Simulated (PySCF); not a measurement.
**SiCl3F (SMILES F[Si](Cl)(Cl)Cl): levels of theory compared**

We compute a comparison of 6 runs (HF/STO-3G, HF/3-21G, HF/def2-SVP, B3LYP/6-31G*, PBE/def2-TZVP, TPSSh/def2-TZVP) of SiCl3F. Input form: a Python script.

The calculation is run with PySCF 2.14.0.

## Step 1: The structure to begin with

SiCl3F has 5 atoms, charge 0, and is taken as a singlet. SMILES: `F[Si](Cl)(Cl)Cl`. Geometry: relaxed at GFN2-xTB.

Bond lengths: Si1–F2 1.611 Å, Si1–Cl3 1.994 Å, Si1–Cl4 1.994 Å, Si1–Cl5 1.993 Å. Angles: F2–Si1–Cl3 105.7°, F2–Si1–Cl4 105.7°, F2–Si1–Cl5 105.6°, Cl3–Si1–Cl4 113.1°, Cl3–Si1–Cl5 113.0°, Cl4–Si1–Cl5 112.8°.

## Step 2: Energy and forces at HF/STO-3G (run 1)

File run.py:

```python
from pyscf import gto, scf

mol = gto.M(
    atom=[
    ('Si', (0.001240, 0.000280, 0.001110)),
    ('F', (0.008020, -0.015930, 1.611740)),
    ('Cl', (1.917960, 0.008800, -0.546760)),
    ('Cl', (-0.968370, 1.664060, -0.517190)),
    ('Cl', (-0.958850, -1.657200, -0.548890)),
],
    verbose=4,
    max_memory=1860,
    basis='sto-3g',
    charge=0,
    spin=0,
)

myscf = scf.RHF(mol)
myscf.conv_tol = 1e-10
myscf.kernel()
if not myscf.converged:
    myscf = myscf.newton().run(myscf.mo_coeff, myscf.mo_occ)

energy = myscf.e_tot
print(f'total energy: {energy:.8f} hartree')
grad = myscf.nuc_grad_method().kernel()
dip = myscf.dip_moment()
pop, q = myscf.mulliken_pop()
```

Launch:

```
OMP_NUM_THREADS=1 python run.py
```

What it wrote:

```text
PySCF version 2.14.0

[... 57 lines left out ...]
converged SCF energy = -1747.55212837693
total energy: -1747.55212838 hartree
[... 11 lines left out ...]
Dipole moment(X, Y, Z, Debye):  0.01705, -0.00144,  0.45085
[... 47 lines left out ...]
charge of    4Cl =     -0.31371
```

It took 4.8 s on 1 thread of Intel Xeon at 2.50GHz (Skylake/Cascade Lake), shared host; peak memory 0.12 GiB.

## Step 3: Energy and forces at HF/3-21G (run 2)

File job.py:

```python
import pyscf.grad
from pyscf import gto, scf

molecule = gto.M(
    atom='''
Si   0.001240   0.000280   0.001110
F    0.008020  -0.015930   1.611740
Cl   1.917960   0.008800  -0.546760
Cl  -0.968370   1.664060  -0.517190
Cl  -0.958850  -1.657200  -0.548890
''',
    max_memory=1860,
    basis='3-21g',
    spin=0,
    verbose=4,
)

calc0 = scf.RHF(molecule)
calc0.conv_tol = 1e-10
calc0.kernel()
if not calc0.converged:
    calc0 = calc0.newton().run(calc0.mo_coeff, calc0.mo_occ)

e_final = calc0.e_tot
print(f'total energy: {e_final:.8f} hartree')
grad = calc0.Gradients().kernel()
calc0.analyze()
```

Launch:

```
OMP_NUM_THREADS=1 python job.py
```

What it wrote:

```text
PySCF version 2.14.0

[... 81 lines left out ...]
MO #1   energy= -104.160828412426  occ= 2
[... 11 lines left out ...]
MO #13  energy= -8.01724822779686  occ= 2
[... 11 lines left out ...]
MO #25  energy= -1.16897304851548  occ= 2
[... 11 lines left out ...]
MO #37  energy= -0.507852203094955 occ= 2
[... 11 lines left out ...]
MO #49  energy= 0.743766556724626  occ= 0
[... 11 lines left out ...]
MO #61  energy= 3.81638738313237   occ= 0
[... 69 lines left out ...]
Dipole moment(X, Y, Z, Debye):  0.01145,  0.00934, -0.76842
```

Run time: 5.1 s. Hardware: 1 thread of Intel Xeon at 2.50GHz (Skylake/Cascade Lake), shared host; peak memory 0.13 GiB.

Runs 3 to 5 aren't shown in full; the table further down has their settings and results.

## Step 4: Energy and forces at TPSSh/def2-TZVP (run 6)

File input.py:

```python
from pyscf import gto, dft

mol = gto.Mole()
mol.atom = '''
Si     0.001240     0.000280     0.001110
F      0.008020    -0.015930     1.611740
Cl     1.917960     0.008800    -0.546760
Cl    -0.968370     1.664060    -0.517190
Cl    -0.958850    -1.657200    -0.548890
'''
mol.basis = 'def2-tzvp'
mol.max_memory = 1860
mol.verbose = 4
mol.charge = 0
mol.build()

myscf = dft.RKS(mol)
myscf.xc = 'tpssh'
myscf.grids.level = 5
myscf.conv_tol = 1e-10
myscf.kernel()
if not myscf.converged:
    myscf = myscf.newton().run(myscf.mo_coeff, myscf.mo_occ)

e_final = myscf.e_tot
print('Final energy', e_final)
grad = myscf.nuc_grad_method().kernel()
myscf.analyze()
```

Launch:

```
OMP_NUM_THREADS=1 python input.py
```

What it wrote:

```text
PySCF version 2.14.0

[... 115 lines left out ...]
MO #19  energy= -3.68387171887847  occ= 2
[... 31 lines left out ...]
MO #51  energy= 0.299959842048532  occ= 0
[... 31 lines left out ...]
MO #83  energy= 1.03023893079411   occ= 0
[... 31 lines left out ...]
MO #115 energy= 2.04084847082807   occ= 0
[... 31 lines left out ...]
MO #147 energy= 3.30668207880216   occ= 0
[... 31 lines left out ...]
MO #179 energy= 56.9861845718356   occ= 0
[... 187 lines left out ...]
Dipole moment(X, Y, Z, Debye):  0.00436,  0.00750, -0.93458
```

It took 4.9 min on 1 thread of Intel Xeon at 2.50GHz (Skylake/Cascade Lake), shared host; peak memory 2.5 GiB.

## Step 5: Overview of the runs

```
run                               level  integration grid   energy (Eh)  dipole moment (D)  HOMO energy (eV)  LUMO energy (eV)  wall time
  1                           HF/STO-3G                 –  -1747.552128               0.45            -11.96              5.88      4.8 s
  2                            HF/3-21G                 –  -1758.353882               0.77            -13.82              2.26      5.1 s
  3                         HF/def2-SVP                 –  -1766.479702               1.17            -13.06              4.07       15 s
  4  B3LYP/6-31G* (spherical functions)                 5  -1770.116896               0.79             -9.44             -0.69       66 s
  5                       PBE/def2-TZVP                 5  -1769.454884               0.92             -8.27             -1.38    3.6 min
  6                     TPSSh/def2-TZVP                 5  -1770.311284               0.93             -8.96             -0.80    4.9 min
```

## Step 6: Results

| quantity | value |
| --- | --- |
| run 6: total energy | -1770.31128 Eh |
| run 6: dipole moment | 0.93 D |
| run 6: HOMO energy | -8.96 eV |
| run 6: LUMO energy | -0.80 eV |
| run 6: HOMO–LUMO gap | 8.17 eV |
| run 6: largest force on an atom | 1.760 eV/Å |

The dipole moment (its size) runs from 0.45 D (HF/STO-3G) to 1.17 D (HF/def2-SVP). The two dipoles point in opposite directions. The HOMO–LUMO gap runs from 6.89 eV (PBE/def2-TZVP) to 17.84 eV (HF/STO-3G). The two ends differ in method and basis. Totals of different functionals can't be ranked against each other. In run 1 the basis is minimal, so the values are rough. All runs together took 10 min, the longest 4.9 min.
